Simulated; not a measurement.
**GeNH (singlet): trial inputs and their diagnosis at a displaced geometry (v2)**

2 inputs are run for GeNH (singlet) as typed; the log has to tell whether the result can be used and what must change.

Computed with an electronic-structure code, Gaussian basis. Level: the settings change from run to run.

10 further runs of the same task are left out: 6 that didn't finish, 4 set aside as unsound or not needed.

### 1 What is computed

The geometry is a PBE0/def2-TZVP stationary point (not a proven minimum) with its atoms shifted at random (size 0.100 Å). No spin-orbit coupling is included. 

3 atoms, charge 0, spin multiplicity 1.

Atoms are counted from 1 here; the program's logs count them from 0.

Bond lengths: Ge1–N2 1.641 Å, N2–H3 1.014 Å. Angles: Ge1–N2–H3 169.7°.

### 2 Attempt 1

The input, in.yaml:

```yaml
crystal:
  periodic: [false, false, false]
  atoms:
    - {symbol: Ge, position_ang: [0.084376, 0.005225, 1.425499]}
    - {symbol: N, position_ang: [-0.080498, 0.013599, -0.207319]}
    - {symbol: H, position_ang: [-0.003878, -0.018825, -1.218180]}
basis:
  gaussian: {orbitals: aug-cc-pVDZ}
magnetization: {spin_polarized: false}
correlation: {method: fic_mrcisd_q, electrons: valence}
```

Started as:

```bash
$ dft run in.yaml --threads 1 --pin off --events-out ev --progress --plain --max-ram 2393MiB
```

Log:

```text
Error: this correlation method needs an active space: name one as the reference
```


**Diagnosis.** The run was refused. This method needs an active space and has none. To mend it, add an active_space block.

### 3 Attempt 2

The input, in.yaml:

```yaml
crystal:
  periodic: [false, false, false]
  atoms:
    - {symbol: Ge, position_ang: [0.084376, 0.005225, 1.425499]}
    - {symbol: N, position_ang: [-0.080498, 0.013599, -0.207319]}
    - {symbol: H, position_ang: [-0.003878, -0.018825, -1.218180]}
basis:
  gaussian: {orbitals: "6-31G*", point_charges: [{charge: -1.00, position_ang: [3.938, 0.209, 0.860]}]}
magnetization: {spin_polarized: false}
hamiltonian: {pseudopotentials: {relativity: none}}
correlation: {method: sc_nevpt2, electrons: outside_noble_gas}
accuracy: high
output: {forces: true}
```

Same command.

Log:

```text
Error: this correlation method needs an active space: name one as the reference
```


What is wrong: The run was refused. This method needs an active space and has none. Cure: add an active_space block.

### 4 How the runs ended

```tsv
attempt	level	ended	cause	time
1	'fic_mrcisd_q'/aug-cc-pVDZ	refused	this method needs an active space and has none	0.03 s
2	'sc_nevpt2'/6-31G*	refused	this method needs an active space and has none	0.03 s
```

2 refused.
